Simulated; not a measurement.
# NaMgCu3: a trial structure relaxed

Aim: relax NaMgCu3 from this start, hexagonal perovskite (2H) type (P6_3/mmc, No. 194), and see where it ends.

Method: DFT PBE, scalar-relativistic, plane waves, PAW.

## (1) The starting structure

The structure is hexagonal, space group P6_3/mmc (No. 194). The conventional cell has a = 5.976 Å, b = 5.976 Å, c = 5.106 Å, α = 90.00°, β = 90.00°, γ = 120.00°. Na (site symmetry -6m2) has 12 Cu at 3.00 to 3.21 Å in its first shell of neighbours. Mg (site symmetry -3m) has 6 Cu at 1.98 Å in its first shell of neighbours. Cu (site symmetry mm2) is surrounded by 2 Mg at 1.98 Å.

Structure file:

```
CELL_PARAMETERS angstrom
5.97637 0.00000 0.00000
-2.98819 5.17569 0.00000
0.00000 0.00000 5.10592
ATOMIC_POSITIONS crystal
Na 0.33333 0.66667 0.75000
Na 0.66667 0.33333 0.25000
Mg 0.00000 0.00000 0.50000
Mg 0.00000 0.00000 0.00000
Cu 0.14600 0.29200 0.25000
Cu 0.85400 0.14600 0.75000
Cu 0.85400 0.70800 0.75000
Cu 0.14600 0.85400 0.25000
Cu 0.70800 0.85400 0.25000
Cu 0.29200 0.14600 0.75000
```

## (2) Quick check of gap, pressure and forces

Input file input.yaml:

```yaml
crystal:
  lattice:
    - [5.9763719026, 0.0, 0.0]
    - [-2.9881859513, 5.1756898901, 0.0]
    - [0.0, 0.0, 5.1059234195]
  atoms:
    - { symbol: Na, position: [0.3333333333, 0.6666666667, 0.75] }
    - { symbol: Na, position: [0.6666666667, 0.3333333333, 0.25] }
    - { symbol: Mg, position: [0.0, 0.0, 0.5] }
    - { symbol: Mg, position: [0.0, 0.0, 0.0] }
    - { symbol: Cu, position: [0.146, 0.2919999999, 0.25] }
    - { symbol: Cu, position: [0.854, 0.146, 0.75] }
    - { symbol: Cu, position: [0.854, 0.7080000001, 0.75] }
    - { symbol: Cu, position: [0.146, 0.854, 0.25] }
    - { symbol: Cu, position: [0.7080000001, 0.854, 0.25] }
    - { symbol: Cu, position: [0.2919999999, 0.146, 0.75] }
basis:
  ecutwfc: 420
kpoints:
  mp_grid: { grid: [6, 6, 4] }
hamiltonian:
  xc: pbe
scf:
  occupations: { method: gaussian, width: 0.1 }
  lower_state_search: "off"
output:
  forces: true
  stress: true
  eigenvalues: true
```

On the command line:

```console
dft run input.yaml --threads 1 --pin off --max-ram 2560MiB --backend cpu --events-out ev --progress --plain --runs-dir out
```

Log (excerpt; [...] marks lines left out):

```text
Warning: RAYON_NUM_THREADS=1 ignored (pool sized by the plan → 1); use --threads N
[...]
Pseudopotentials: kind: paw
Pseudopotential: Na, paw, valence charge 9, recommended cutoff 420 eV (normal), Na.paw
Pseudopotential: Mg, paw, valence charge 10, recommended cutoff 420 eV (normal), Mg.paw
Pseudopotential: Cu, paw, valence charge 19, recommended cutoff 420 eV (normal), Cu.paw
Functional definition: PBE
[...]
Crystal: 10 atoms, lattice volume = 157.936 Å³
Basis set: ecut = 420 eV, 3101 PW (Γ), exchange–correlation on 80×80×72 points (8 copies of the dense FFT grid, shifted against one another)
Bands: 92, of which v1, the nominal top of the filled ones, is band 76 counted from 1 (75 counted from 0)
[...]
Entropy (-TS):   -0.027581 eV (-2.758 meV/atom)
Fermi energy:    9.991230 eV
[...]
--- Forces (eV/Å), atoms counted from 1 ---
  atom   1  Na     0.00000000    -0.00000000     0.00000000
  atom   2  Na     0.00000000     0.00000000     0.00000000
  atom   3  Mg    -0.00000000     0.00000000    -0.00000000
  atom   4  Mg    -0.00000000     0.00000000    -0.00000000
  atom   5  Cu     0.00000000     7.82589040     0.00000000
  atom   6  Cu    -6.77741989     3.91294520     0.00000000
  atom   7  Cu     0.00000000    -7.82589040     0.00000000
  atom   8  Cu     6.77741989    -3.91294520     0.00000000
[...]
--- Stress (GPa, compression-positive) ---
       31.985655       0.000000       0.000000
        0.000000      31.985655       0.000000
        0.000000       0.000000      53.900945
  P = ⅓ Tr σ = 39.2908 GPa (392.908 kbar)
--- Band table (eV; the first three rows and the last of 21) ---
[...]
```

Run time: 19 s. Hardware: 1 thread of Arm Neoverse V1, shared host; peak memory 0.54 GiB.

The probe gives pressure 39.3 GPa, largest force 7.83 eV/Å, gap on this mesh none (metal). With stress or forces this large, a rough relaxation on a coarse mesh goes ahead of the careful one.

(Continued in part 2 of 4.)
